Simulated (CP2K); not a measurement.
**CH5ClSiTe (SMILES [SiH3][Te]CCl) at GFN2-xTB**

Aim: the vertical ionisation energy of CH5ClSiTe at GFN2-xTB, from 2 runs. 

Program for the calculation: CP2K 2026.2.

2 further runs of the same task are left out: 2 set aside as unsound or not needed.

### Step 1. The system as given

The species is CH5ClSiTe (9 atoms), meant as a singlet with charge 0. SMILES: `[SiH3][Te]CCl`. Geometry: a GFN2-xTB relaxation, a rough one for these elements and not checked as a minimum. This is one conformer, not always the lowest.

Bond lengths: Si1–Te2 2.500 Å, Te2–C3 2.168 Å, C3–Cl4 1.764 Å, Si1–H5 1.456 Å, Si1–H6 1.463 Å, Si1–H7 1.463 Å, C3–H8 1.083 Å, C3–H9 1.083 Å. Some angles: Si1–Te2–C3 92.5°, Te2–C3–Cl4 109.2°, Te2–Si1–H5 106.3°, Te2–Si1–H6 111.5°, Te2–Si1–H7 111.4°, Te2–C3–H8 111.1°, Te2–C3–H9 111.1°, Cl4–C3–H8 107.7°, Cl4–C3–H9 107.7°, H5–Si1–H6 110.1°.

### Step 2. Energy and gradient at GFN2-xTB

Contents of molecule.inp:

```
&GLOBAL
 PROJECT_NAME molecule
 RUN_TYPE ENERGY_FORCE
 PRINT_LEVEL MEDIUM
&END
&FORCE_EVAL
 METHOD Quickstep
 &DFT
  CHARGE 0
  MULTIPLICITY 1
  &QS
   METHOD XTB
   EPS_DEFAULT 1.0E-10
   &XTB
    GFN_TYPE TBLITE
    &TBLITE
     METHOD GFN2
    &END
    CHECK_ATOMIC_CHARGES F
   &END
  &END
  &POISSON
   PERIODIC NONE
   POISSON_SOLVER ANALYTIC
  &END
  &SCF
   SCF_GUESS ATOMIC
   EPS_SCF 1.0E-06
   MAX_SCF 150
   ADDED_MOS 8
   &DIAGONALIZATION
    ALGORITHM STANDARD
   &END
   &MIXING
    METHOD DIRECT_P_MIXING
    ALPHA 0.4
   &END
  &END
  &PRINT
   &MOMENTS
    PERIODIC F
    REFERENCE COM
    MAX_MOMENT 1
   &END
   &MO ON
    ENERGIES T
    OCCUPATION_NUMBERS T
    NDIGITS 6
    &EACH
     QS_SCF 0
    &END
    ADD_LAST NUMERIC
   &END
   &HIRSHFELD OFF
   &END
  &END
 &END
 &SUBSYS
  &CELL
   ABC [angstrom] 13 16 12.7
   PERIODIC NONE
  &END
  &COORD
   Si     6.618175     9.620840     6.409725
   Te     5.003335     8.208410     7.694035
   C      5.926165     6.367530     7.017095
   Cl     5.071975     4.996060     7.724875
   H      6.244715    11.003940     6.667355
   H      7.996665     9.384320     6.840475
   H      6.545995     9.341960     4.975125
   H      6.960055     6.310390     7.334305
   H      5.863525     6.273350     5.939635
  &END
 &END
 &PRINT
  &FORCES ON
  &END
 &END
&END
```

Started as:

```
$ OMP_NUM_THREADS=1 cp2k.psmp -i molecule.inp > molecule.out 2>&1
```

What it wrote:

```text
CP2K| version string:                                       CP2K version 2026.2
[...]
 GLOBAL| Method name                                                        CP2K
[...]
 GLOBAL| Run type                                                   ENERGY_FORCE
[...]
                             - Atoms:                                          9
[...]
                             - Spherical basis functions:                     36
[...]
 Number of electrons:                                                         26
[...]
  *** SCF run converged in    28 steps ***
[...]
  Fermi energy:                                                -0.26299630514330
[...]
 TB_DIPOLE| Moment [Debye]          1.16430064       3.24319088      -0.98755967
 TB_DIPOLE| Derivative [a.u.]       0.00000000       0.00000000       0.00000000
[...]
 ENERGY| Total FORCE_EVAL ( QS ) energy [hartree]            -14.055243000328559
 FORCES| Atomic forces [hartree/bohr]
 FORCES|   Atom     x               y               z               |f|
 FORCES|      1  2.56632803E-05 -5.60767042E-05 -3.81077170E-05   7.24941295E-05
 FORCES|      2 -1.19246106E-05 -5.44275470E-05  5.46529750E-05   7.80480743E-05
 FORCES|      3 -1.46672348E-04  2.76092896E-06 -1.51799773E-04   2.11100856E-04
 FORCES|      4 -4.15453943E-05  4.47537294E-05  3.43772712E-05   7.00764786E-05
 FORCES|      5 -4.12573012E-06  8.25096235E-05  4.38960962E-05   9.35506648E-05
 FORCES|      6 -4.91133863E-05  2.14380667E-05  1.23969867E-05   5.50036426E-05
 FORCES|      7  2.39134248E-05  4.39228788E-06 -5.92285108E-05   6.40246872E-05
 FORCES|      8  2.11064567E-04 -3.49092309E-05  8.45634492E-05   2.30038872E-04
 FORCES|      9 -7.25980232E-06 -1.04411543E-05  1.92492223E-05   2.30706522E-05
 FORCES| Sum    -1.33915909E-17 -7.68292764E-17 -8.49980622E-17
 FORCES| Total atomic force                                       1.15354857E-16
[...]
```

Wall time 1.2 s (1 thread of Intel Xeon Platinum 8375C at 2.90GHz (Ice Lake), shared host); peak memory 0.19 GiB.

### Step 3. The doublet cation

Contents of mol.inp:

```
&GLOBAL
   PROJECT_NAME mol
   RUN_TYPE ENERGY_FORCE
   PRINT_LEVEL MEDIUM
&END GLOBAL

&FORCE_EVAL
   METHOD QS
   &DFT
      CHARGE 1
      MULTIPLICITY 2
      LSD T
      &QS
         METHOD XTB
         EPS_DEFAULT 1.0E-10
         &XTB
            GFN_TYPE TBLITE
            &TBLITE
               METHOD GFN2
            &END TBLITE
            CHECK_ATOMIC_CHARGES F
         &END XTB
      &END QS
      &POISSON
         PERIODIC NONE
         POISSON_SOLVER ANALYTIC
      &END POISSON
      &SCF
         SCF_GUESS ATOMIC
         EPS_SCF 1.0E-06
         MAX_SCF 150
         ADDED_MOS 4
         &DIAGONALIZATION
            ALGORITHM STANDARD
         &END DIAGONALIZATION
         &MIXING
            METHOD DIRECT_P_MIXING
            ALPHA 0.4
         &END MIXING
         &SMEAR ON
            METHOD FERMI_DIRAC
            ELECTRONIC_TEMPERATURE [K] 300
         &END SMEAR
      &END SCF
      &PRINT
         &MOMENTS
            PERIODIC F
            REFERENCE COM
            MAX_MOMENT 1
         &END MOMENTS
         &MO ON
            ENERGIES T
            OCCUPATION_NUMBERS T
            NDIGITS 6
            &EACH
               QS_SCF 0
            &END EACH
            ADD_LAST NUMERIC
         &END MO
         &HIRSHFELD OFF
         &END HIRSHFELD
      &END PRINT
   &END DFT
   &SUBSYS
      &CELL
         ABC [angstrom] 13 16 12.7
         PERIODIC NONE
      &END CELL
      &COORD
         Si     6.618175     9.620840     6.409725
         Te     5.003335     8.208410     7.694035
         C      5.926165     6.367530     7.017095
         Cl     5.071975     4.996060     7.724875
         H      6.244715    11.003940     6.667355
         H      7.996665     9.384320     6.840475
         H      6.545995     9.341960     4.975125
         H      6.960055     6.310390     7.334305
         H      5.863525     6.273350     5.939635
      &END COORD
   &END SUBSYS
   &PRINT
      &FORCES ON
      &END FORCES
   &END PRINT
&END FORCE_EVAL
```

Started as:

```
$ OMP_NUM_THREADS=1 cp2k.psmp -i mol.inp > mol.out 2>&1
```

What it wrote:

```text
CP2K| version string:                                       CP2K version 2026.2
[...]
 GLOBAL| Method name                                                        CP2K
[...]
 GLOBAL| Run type                                                   ENERGY_FORCE
[...]
                             - Atoms:                                          9
[...]
                             - Spherical basis functions:                     36
[...]
 Number of electrons:                                                         13
[...]
  *** SCF run converged in    50 steps ***
[...]
  Fermi energy:                                                -0.57570769917755
[...]
 TB_DIPOLE| Moment [Debye]          4.98372942       4.10549334      -3.97685011
 TB_DIPOLE| Derivative [a.u.]       0.00000000       0.00000000       0.00000000
[...]
 ENERGY| Total FORCE_EVAL ( QS ) energy [hartree]            -13.586725408473194
 FORCES| Atomic forces [hartree/bohr]
 FORCES|   Atom     x               y               z               |f|
 FORCES|      1  1.75129773E-02  2.06467486E-02 -1.40177821E-02   3.04875518E-02
 FORCES|      2 -9.17991030E-03 -1.26584928E-02  7.41819758E-03   1.73071617E-02
 FORCES|      3 -4.21808740E-03 -4.27252021E-03  3.09276191E-03   6.75365579E-03
 FORCES|      4 -1.01148605E-03 -1.09529215E-03  8.67407728E-04   1.72486668E-03
 FORCES|      5 -3.45765577E-03  2.98355209E-03  2.65403378E-03   5.28212663E-03
 FORCES|      6  1.28326614E-03 -4.70415293E-03  4.65607215E-03   6.74202007E-03
 FORCES|      7 -4.05509566E-03 -4.88996877E-03 -2.36511285E-03   6.77859529E-03
 FORCES|      8  3.76409391E-03  2.05401602E-03  1.55066974E-03   4.55982033E-03
 FORCES|      9 -6.38102173E-04  1.93611010E-03 -3.85624796E-03   4.36191988E-03
 FORCES| Sum    -1.48535698E-17  5.42101086E-17 -4.98732999E-17
 FORCES| Total atomic force                                       7.51445970E-17
[...]
```

Run time: 1.3 s. Hardware: 1 thread of Intel Xeon Platinum 8375C at 2.90GHz (Ice Lake), shared host; peak memory 0.19 GiB.

### Step 4. Summary of results

Level: GFN2-xTB.

```
                                                    quantity         value
                             singlet CH5ClSiTe: total energy  -14.05524 Eh
singlet CH5ClSiTe: dipole moment (from atomic charges alone)        3.58 D
                              singlet CH5ClSiTe: HOMO energy      -9.86 eV
                              singlet CH5ClSiTe: LUMO energy      -6.26 eV
                            singlet CH5ClSiTe: HOMO–LUMO gap       3.60 eV
                 singlet CH5ClSiTe: largest force on an atom    0.012 eV/Å
                                doublet cation: total energy  -13.58673 Eh
          doublet cation: HOMO energy (highest over α and β)     -15.78 eV
           doublet cation: LUMO energy (lowest over α and β)     -15.55 eV
                    doublet cation: largest force on an atom    1.568 eV/Å
          vertical ionisation energy (to the doublet cation)     12.749 eV
```

What this shows: The vertical ionisation energy comes to 12.75 eV (294 kcal/mol). xTB total energies overstate such differences by several eV unless an empirical shift is taken off; none is applied here. The dipole (singlet CH5ClSiTe) comes from point charges on the atoms alone, without atomic dipoles, so it is partial.
